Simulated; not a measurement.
Crystal: WAu.

```
W Au
1.0
     0.00000    2.90921    2.90921
     2.90921    0.00000    2.90921
     2.90921    2.90921    0.00000
W Au
1 1
Direct
  0.00000 0.00000 0.00000
  0.75000 0.75000 0.75000
```

The cell was built by a generator and needn't be a form met in nature.

Base run:

```yaml
Program: an electronic-structure code
Functional: r2SCAN
Potentials_or_basis: built-in PAW
Cutoff: 500 eV
Density_cutoff: 2000 eV
k_mesh: 8 × 8 × 8
Occupations: fermi-dirac, width 0.05 eV
Spin: no spin polarisation
Hubbard_terms: Au d U = 5 eV, W d U = 5 eV
```

Its results: band gap on the k mesh none (metal or under the smearing width); pressure 16.3 GPa.

Q: After a change of settings the same cell gave: band gap on the k mesh none (metal or under the smearing width); pressure 29.1 GPa. Which change was it?
A. hubbard terms from Au d U = 5 eV, W d U = 5 eV to Au d U = 4 eV, W d U = 4 eV
B. functional from r2SCAN to LDA; cutoff from 500 eV to 420 eV; density cutoff from 2000 eV to 1680 eV; hubbard terms from Au d U = 5 eV, W d U = 5 eV to Au d U = 4 eV, W d U = 4 eV
C. functional from r2SCAN to LDA; cutoff from 500 eV to 420 eV; density cutoff from 2000 eV to 1680 eV; hubbard terms from Au d U = 5 eV, W d U = 5 eV to none; hubbard projectors from ortho-atomic (the default) to none
D. hubbard terms from Au d U = 5 eV, W d U = 5 eV to Au d U = 8 eV, W d U = 8 eV

A: D.

Caveats: U without spin polarisation on a metal has little footing; the PAW data sets come from PBE, with cores solved anew for the run's functional, which leaves a small shift of forces and pressure; the U is typed as a test and isn't derived for this compound; the density of states is complete only up to the lowest level of the last band computed; the pressure on the cell as given is tens of GPa (some runs).

Not every run made on this cell is shown here.

Time and hardware: 8 timed runs behind this (inputs of 2 atoms) took 1.4 to 32 s of wall time each (median 9.8 s), on 2 threads of Arm Neoverse V1 or Intel Xeon Platinum 8488C (Sapphire Rapids). Of these: LDA single point, 1.4 s; PBE band structure, 4 s; LDA+U single point (3 runs), 3.1 to 10 s each. Launch command: `dft run input.yaml --threads 2 --pin off --max-ram 5632MiB --backend cpu --events-out ev --progress --plain --runs-dir out`. This isn't a like-for-like benchmark. The hosts were shared, and the program was a development build.
